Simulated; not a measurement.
# HgBr: the cost of one run

Method: DFT PBE, scalar-relativistic, plane waves, PAW.

**1. The starting structure**

Symmetry: F-43m, No. 216, cubic system. The conventional cell has a = 6.345 Å, b = 6.345 Å, c = 6.345 Å, α = 90.00°, β = 90.00°, γ = 90.00°. Hg (site symmetry -43m) is surrounded by 4 Br at 2.75 Å. Br (site symmetry -43m) has 4 Hg at 2.75 Å as nearest neighbours.

Coordinates:

```
Hg Br
1.0
     0.00000    3.17261    3.17261
     3.17261    0.00000    3.17261
     3.17261    3.17261    0.00000
Hg Br
1 1
Direct
  0.00000 0.00000 0.00000
  0.75000 0.75000 0.75000
```

This is candidate A: zinc blende type (F-43m, No. 216).

(A quick probe on a coarse mesh, which set the mesh and smearing, is not shown.)

**3. Coarse relaxation (candidate A)**

input.yaml

```yaml
crystal:
  lattice:
    - [0.0, 3.1726112142, 3.1726112142]
    - [3.1726112142, 0.0, 3.1726112142]
    - [3.1726112142, 3.1726112142, 0.0]
  atoms:
    - { symbol: Hg, position: [0.0, 0.0, 0.0] }
    - { symbol: Br, position: [0.75, 0.75, 0.75] }
basis:
  ecutwfc: 420
kpoints:
  mp_grid: { grid: [6, 6, 6] }
hamiltonian:
  xc: pbe
scf:
  occupations: { method: gaussian, width: 0.1 }
  lower_state_search: "off"
output:
  forces: true
  stress: true
  eigenvalues: true
relax:
  adjacent_minimum: "off"
  f_tol: 0.04
  max_steps: 70
  cell: { stress_tol: 0.4 }
```

Command:

```console
dft run input.yaml --threads 1 --pin off --max-ram 2560MiB --backend cpu --events-out ev --progress --plain --runs-dir out
```

Q: Estimate wall time and peak memory on 1 thread of Intel Xeon 6975P-C (Granite Rapids), shared host.

About 8.7 s, with a peak of 0.39 GiB.
